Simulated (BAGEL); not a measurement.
# HF/STO-3G (density fitting with qzvpp-jkfit) run of C2H2ClSe− (SMILES C=C(Cl)[Se-])

Aim: the energy change on altering one bond length of C2H2ClSe− at HF/STO-3G (density fitting with qzvpp-jkfit), from 2 runs. 

Program for the calculation: BAGEL 1.2.2.

4 further runs of the same task are left out: 4 that didn't finish.

## (1) The structure to begin with

The species is C2H2ClSe− (6 atoms), meant as a singlet with charge -1. As SMILES, `C=C(Cl)[Se-]`. The shape comes from GFN2-xTB, which is rough for such elements, and wasn't checked as a minimum.

Bond lengths: C1–C2 1.327 Å, C2–Cl3 1.745 Å, C2–Se4 1.857 Å, C1–H5 1.076 Å, C1–H6 1.078 Å. Angles: C1–C2–Cl3 117.4°, C1–C2–Se4 125.8°, Cl3–C2–Se4 116.9°, C2–C1–H5 119.5°, C2–C1–H6 122.4°, H5–C1–H6 118.1°.

## (2) The energy at HF/STO-3G (density fitting with qzvpp-jkfit)

The input, input.json:

```json
{ "bagel" : [

{
  "title" : "molecule",
  "basis" : "sto-3g",
  "df_basis" : "qzvpp-jkfit",
  "angstrom" : true,
  "geometry" : [
    { "atom" : "C", "xyz" : [       0.602270,       0.080310,       0.510290 ] },
    { "atom" : "C", "xyz" : [      -0.403800,      -0.058580,      -0.343140 ] },
    { "atom" : "Cl", "xyz" : [      -1.364610,       1.356570,      -0.687360 ] },
    { "atom" : "Se", "xyz" : [      -0.883550,      -1.629610,      -1.210010 ] },
    { "atom" : "H", "xyz" : [       1.216880,      -0.770130,       0.747260 ] },
    { "atom" : "H", "xyz" : [       0.832820,       1.021430,       0.982950 ] }
  ]
},

{ "title" : "hf", "charge" : -1 },

{ "title" : "print", "file" : "orbitals.molden", "orbitals" : true }

]}
```

The run is started by

```bash
$ BAGEL_NUM_THREADS=1 BAGEL input.json > input.out
```

Output:

```text
* using 1 threads per process

  ===============================================================
  ===============================================================

  *** Geometry ***

  { "atom" : "C", "xyz" : [      1.138125,      0.151764,      0.964308 ] },
  { "atom" : "C", "xyz" : [     -0.763071,     -0.110700,     -0.648441 ] },
  { "atom" : "Cl", "xyz" : [     -2.578739,      2.563546,     -1.298922 ] },
  { "atom" : "Se", "xyz" : [     -1.669668,     -3.079517,     -2.286588 ] },
  { "atom" : "H", "xyz" : [      2.299570,     -1.455335,      1.412117 ] },
  { "atom" : "H", "xyz" : [      1.573802,      1.930223,      1.857506 ] },

  Number of auxiliary basis functions:      580

  Since a DF basis is specified, we compute 2- and 3-index integrals:
    o Being stored without compression. Storage requirement is 0.007 GB

  Number of basis functions:       39
  Number of electrons      :       65

    * METHOD: MOLECULE                             0.28

  *** RHF ***

  === Nuclear Repulsion ===
   287.1219254891

      * DIIS with orbital gradients will be used.

  === RHF iteration (sto-3g) ===
      0      -2903.88119039          0.01171829           0.05
      1      -2903.95249624          0.00593368           0.05
      2      -2903.96803502          0.00103645           0.05
      3      -2903.96893306          0.00031035           0.05
      4      -2903.96900889          0.00009674           0.05
      5      -2903.96902415          0.00001735           0.05
      6      -2903.96902459          0.00000335           0.05
      7      -2903.96902461          0.00000057           0.05
      8      -2903.96902461          0.00000013           0.05
      9      -2903.96902461          0.00000004           0.05
     10      -2903.96902461          0.00000001           0.05
     11      -2903.96902461          0.00000000           0.05
    * SCF iteration converged.

    * Permanent dipole moment:
           (   -0.215545,    -0.512855,    -0.330768) a.u.

    * METHOD: HF                                   0.74

    * METHOD: PRINT                                0.00

  ===============================================================
```

Wall time 1.2 s (1 thread of Arm Neoverse V1, shared host).

## (3) The distorted shape at the same level

The input, input.json:

```json
{ "bagel": [

{
  "title": "molecule",
  "basis": "sto-3g",
  "df_basis": "qzvpp-jkfit",
  "angstrom": true,
  "geometry": [
    { "atom": "C", "xyz": [       1.755221,      -1.617839,       0.923346 ] },
    { "atom": "C", "xyz": [       0.749151,      -1.756729,       0.069916 ] },
    { "atom": "Cl", "xyz": [      -1.364610,       1.356570,      -0.687360 ] },
    { "atom": "Se", "xyz": [       0.269401,      -3.327759,      -0.796954 ] },
    { "atom": "H", "xyz": [       2.369831,      -2.468279,       1.160316 ] },
    { "atom": "H", "xyz": [       1.985771,      -0.676719,       1.396006 ] }
  ]
},

{ "title": "hf", "charge": -1 },

{ "title": "print", "file": "orbitals.molden", "orbitals": true }

]}
```

The run is started by

```bash
$ BAGEL_NUM_THREADS=1 BAGEL input.json > input.out
```

Output:

```text
* using 1 threads per process

  ===============================================================
  ===============================================================

  *** Geometry ***

  { "atom" : "C", "xyz" : [      3.316887,     -3.057273,      1.744871 ] },
  { "atom" : "C", "xyz" : [      1.415690,     -3.319737,      0.132122 ] },
  { "atom" : "Cl", "xyz" : [     -2.578739,      2.563546,     -1.298922 ] },
  { "atom" : "Se", "xyz" : [      0.509094,     -6.288553,     -1.506025 ] },
  { "atom" : "H", "xyz" : [      4.478332,     -4.664371,      2.192679 ] },
  { "atom" : "H", "xyz" : [      3.752563,     -1.278814,      2.638069 ] },

  Number of auxiliary basis functions:      580

  Since a DF basis is specified, we compute 2- and 3-index integrals:
    o Being stored without compression. Storage requirement is 0.007 GB

  Number of basis functions:       39
  Number of electrons      :       65

    * METHOD: MOLECULE                             0.26

  *** RHF ***

  === Nuclear Repulsion ===
   221.3776800749

      * DIIS with orbital gradients will be used.

  === RHF iteration (sto-3g) ===
      0      -2903.74526104          0.01280266           0.05
      1      -2903.76854589          0.01336262           0.05
      2      -2903.84130184          0.00132578           0.05
      3      -2903.84335596          0.00054495           0.05
      4      -2903.84366052          0.00025894           0.05
      5      -2903.84381412          0.00009434           0.05
      6      -2903.84383206          0.00002398           0.05
      7      -2903.84383350          0.00001178           0.05
      8      -2903.84383385          0.00000409           0.05
      9      -2903.84383392          0.00000211           0.05
     10      -2903.84383393          0.00000077           0.05
     11      -2903.84383393          0.00000030           0.05
     12      -2903.84383393          0.00000016           0.05
     13      -2903.84383393          0.00000008           0.05
     14      -2903.84383393          0.00000005           0.05
     15      -2903.84383393          0.00000002           0.05
     16      -2903.84383393          0.00000001           0.05
     17      -2903.84383393          0.00000001           0.05
    * SCF iteration converged.

    * Permanent dipole moment:
           (   -2.843443,     4.981685,    -0.776116) a.u.

    * METHOD: HF                                   0.98

    * METHOD: PRINT                                0.00

  ===============================================================
```

Wall time 1.4 s (1 thread of Arm Neoverse V1, shared host).

## (4) Outcome

Level: HF/STO-3G (density fitting with qzvpp-jkfit).

```
                                                              quantity           value
                                             first shape: total energy  -2903.96902 Eh
                                              first shape: HOMO energy         1.48 eV
                                              first shape: LUMO energy        14.20 eV
    first shape: HOMO–LUMO gap (to an unbound level, set by the basis)        12.73 eV
                                         distorted shape: total energy  -2903.84383 Eh
                                          distorted shape: HOMO energy         1.20 eV
                                          distorted shape: LUMO energy         5.96 eV
distorted shape: HOMO–LUMO gap (to an unbound level, set by the basis)         4.77 eV
    energy change with the C2–Cl3 bond stretched from 1.745 to 3.839 Å        3.407 eV
```

In words: With the C2–Cl3 bond stretched from 1.745 to 3.839 Å the energy rises by 3.41 eV (329 kJ/mol). The first shape isn't relaxed at this level, so the change isn't measured from a minimum. The minimal basis adds a large error of its own. The HOMO (first shape) lies at positive energy, 1.48 eV: the electron is unbound at this level or held by a compact basis; values depend on the basis. The HOMO (distorted shape) lies at positive energy, 1.20 eV: the electron is unbound at this level or held by a compact basis; values depend on the basis.
